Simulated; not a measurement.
# B6Pb: one candidate of a structure search, part 2 of 2

The task: take a trial cell of B6Pb to zero force and stress.

DFT PBE, scalar-relativistic, plane waves, PAW. The steps go on from the part before.

## 4. Relaxation on the finer mesh

The end of the coarse run is made exact in the group found at a tolerance of 0.06 Å and reduced to its primitive cell.

File input.yaml:

```yaml
crystal:
  lattice:
    - [0.0, 3.9997434435, 3.9997434435]
    - [3.9997434435, 0.0, 3.9997434435]
    - [3.9997434435, 3.9997434435, 0.0]
  atoms:
    - { symbol: B, position: [0.0969518492, 0.4030481508, 0.4030481508] }
    - { symbol: B, position: [0.4030481508, 0.0969518492, 0.0969518492] }
    - { symbol: B, position: [0.4030481508, 0.4030481508, 0.0969518492] }
    - { symbol: B, position: [0.0969518492, 0.0969518492, 0.4030481508] }
    - { symbol: B, position: [0.0969518492, 0.4030481508, 0.0969518492] }
    - { symbol: B, position: [0.4030481508, 0.0969518492, 0.4030481508] }
    - { symbol: Pb, position: [0.5, 0.5, 0.5] }
basis:
  ecutwfc: 420
kpoints:
  mp_grid: { grid: [8, 8, 8] }
hamiltonian:
  xc: pbe
scf:
  occupations: { method: gaussian, width: 0.1 }
output:
  forces: true
  stress: true
  eigenvalues: true
relax:
  adjacent_minimum: "off"
  f_tol: 0.01
  max_steps: 80
  cell: { stress_tol: 0.05 }
```

Started as:

```sh
> dft run input.yaml --threads 1 --pin off --max-ram 2560MiB --backend cpu --events-out ev --progress --plain --runs-dir out
```

Standard output (excerpt; [...] marks lines left out):

```text
Warning: RAYON_NUM_THREADS=1 ignored (pool sized by the plan → 1); use --threads N
[...]
Pseudopotentials: kind: paw
Pseudopotential: B, paw, valence charge 3, recommended cutoff 420 eV (normal), B.paw
Pseudopotential: Pb, paw, valence charge 14, recommended cutoff 420 eV (normal), Pb.paw
Functional definition: PBE
[...]
Crystal: 7 atoms, lattice volume = 127.975 Å³
Basis set: ecut = 420 eV, 2445 PW (Γ), exchange–correlation on 80×80×80 points (8 copies of the dense FFT grid, shifted against one another)
Bands: 23, of which v1, the nominal top of the filled ones, is band 16 counted from 1 (15 counted from 0)
Symmetry: 24 space group operations
Space group: F-43m (ITA 216), of the structure as read, at distance tolerance 5.0e-5 Å
k-points: 29 of 512 (time reversal used)
[...]
        0.000000      -0.000000       0.014941
  P = ⅓ Tr σ = 0.0149 GPa (0.149 kbar)
--- Band table (eV; the first three rows and the last of 29) ---
[... band rows left out ...]
[...]
--- Relaxed structure (1 steps of the walk, 1 accepted, 1 SCFs on fresh bases) ---
  F+E_penalty+E_count = -12831.11259279 eV   max|allowed force component| = 2.460e-3 eV/Å   (the final SCF, on the basis selected at the relaxed cell)
  cell:  # Å, volume = 127.9754 Å³
    - [0.0, 3.9997434435, 3.9997434435]
    - [3.9997434435, 0.0, 3.9997434435]
    - [3.9997434435, 3.9997434435, 0.0]
  atoms:
    - { symbol: B, position: [0.09695184919999994, 0.40304815080000006, 0.4030481508000001] }
    - { symbol: B, position: [0.4030481508, 0.0969518492, 0.0969518492] }
    - { symbol: B, position: [0.40304815080000006, 0.40304815080000006, 0.09695184919999994] }
    - { symbol: B, position: [0.0969518492, 0.0969518492, 0.4030481508] }
    - { symbol: B, position: [0.0969518492, 0.4030481508, 0.0969518492] }
    - { symbol: B, position: [0.40304815080000006, 0.09695184919999994, 0.4030481508000001] }
    - { symbol: Pb, position: [0.5, 0.5, 0.5] }
```

It took 17 s on 1 thread of Intel Xeon at 2.70GHz, shared host; peak memory 0.41 GiB.

The steps of the relaxation:

```csv
step,energy from step 1 (eV/cell),largest force component (eV/Å),pressure (GPa),volume (Å³)
1,0.0000,0.0024,0.02,127.98
2,0.0000,0.0025,0.01,127.98
```

Step 1 is the start. Step 2 repeats the geometry before it on a plane-wave basis chosen anew for that cell, so its energy need not be comparable with the rows above.

Lengths and angles in the start's conventional setting:

|  | before | after | change |
| --- | --- | --- | --- |
| a (Å) | 7.999 | 7.999 | 0.0 % |
| b (Å) | 7.999 | 7.999 | 0.0 % |
| c (Å) | 7.999 | 7.999 | 0.0 % |
| volume (Å³/atom) | 18.28 | 18.28 | 0.0 % |
| shortest distance (Å) | 1.731 | 1.731 | 0.0 % |
| space group (0.01 Å) | F-43m | F-43m | same |

The run keeps the 24 symmetry operations of the start, so it could not have lowered the symmetry.

## 5. Changing settings: occupations.method tetrahedron_uncorrected, n_extra_bands 32, width left out

Changes to input.yaml since step 4:

```diff
@@ -20,7 +20,8 @@
 scf:
-  occupations: { method: gaussian, width: 0.1 }
+  occupations: { method: tetrahedron_uncorrected }
+  n_extra_bands: 32
 output:
   forces: true
+  eigenvalues: true
   stress: true
-  eigenvalues: true
 relax:
```

Started as:

```sh
> dft run input.yaml --threads 1 --pin off --max-ram 2560MiB --backend cpu --events-out ev --progress --plain --runs-dir out
```

Standard output (excerpt; [...] marks lines left out):

```text
Warning: relax: with tetrahedron occupations the Hellmann–Feynman forces and the energy need not agree along the walk (scf.occupations.method in the input reference, under Limitations); prefer a smearing scheme for the relaxation and re-run the relaxed geometry with tetrahedron [...]
Warning: RAYON_NUM_THREADS=1 ignored (pool sized by the plan → 1); use --threads N
scf.n_extra_bands = 32 over 16 filled bands (N_el = 32.0): the run solves 48 bands
[...]
[... 4 set-up lines as earlier in the session ...]
[...]
Crystal: 7 atoms, lattice volume = 127.975 Å³
Basis set: ecut = 420 eV, 2445 PW (Γ), exchange–correlation on 80×80×80 points (8 copies of the dense FFT grid, shifted against one another)
Bands: 48, of which v1, the nominal top of the filled ones, is band 16 counted from 1 (15 counted from 0)
[... 1 set-up line as earlier in the session ...]
[...]
  P = ⅓ Tr σ = 0.0211 GPa (0.211 kbar)
--- Band table (eV; the first three rows and the last of 29) ---
[...]
--- Relaxed structure (3 steps of the walk, 3 accepted, 1 SCFs on fresh bases) ---
  F+E_penalty+E_count = -12831.10263134 eV   max|allowed force component| = 6.215e-3 eV/Å   (the final SCF, on the basis selected at the relaxed cell)
  cell:  # Å, volume = 128.4054 Å³
    - [-1.0955049870725517e-33, 4.0042180444644835, 4.0042180444644835]
    - [4.0042180444644835, 8.91690105756728e-34, 4.0042180444644835]
    - [4.0042180444644835, 4.0042180444644835, 5.0953720328955875e-34]
  atoms:
    - { symbol: B, position: [0.09707887016156458, 0.40292112983843537, 0.4029211298384353] }
    - { symbol: B, position: [0.4029211298384353, 0.09707887016156466, 0.09707887016156466] }
    - { symbol: B, position: [0.40292112983843537, 0.40292112983843537, 0.09707887016156458] }
    - { symbol: B, position: [0.09707887016156465, 0.09707887016156465, 0.4029211298384353] }
    - { symbol: B, position: [0.09707887016156466, 0.4029211298384353, 0.09707887016156466] }
    - { symbol: B, position: [0.40292112983843537, 0.09707887016156458, 0.4029211298384353] }
    - { symbol: Pb, position: [0.49999999999999994, 0.49999999999999994, 0.49999999999999994] }
```

Wall time 43 s (1 thread of Intel Xeon at 2.70GHz, shared host); peak memory 0.47 GiB.

```tsv
run	ending	energy change	pressure (GPa)	gap (eV)	force (eV/Å)	cycles	time
step 4	converged	0	0.0	0.00	0.00	-	17 s
variant	converged	+1.3 meV/atom (σ→0)	0.0	0.00	0.01	24	43 s
```

Changing the smearing and band count moves the energy by +1.3 meV/atom (σ→0 values), and the final volume goes from 127.98 to 128.41 Å³. Cost: 43 s against 17 s.

## 6. What came out

This closing draws on all 2 parts. Changes of volume or cell count from the first structure of part 1.

```
                              quantity                                                                      value
symmetry at the end (tolerance 0.05 Å)                                                space group F-43m (No. 216)
                     conventional cell  a = 7.999 Å, b = 7.999 Å, c = 7.999 Å, α = 90.00°, β = 90.00°, γ = 90.00°
                                volume                                                              18.28 Å³/atom
              energy over the elements                                                              +1.54 eV/atom
                       gap on the mesh                                                               none (metal)
```

**Reading.** The space group F-43m (No. 216) is kept, and the volume per atom grows by 102.4 % from the first guess. With a positive formation energy it can't be a ground state. No finished test with a distortion of lower symmetry is shown, so the end may be a saddle point. The runs treat Pb without spin-orbit coupling.
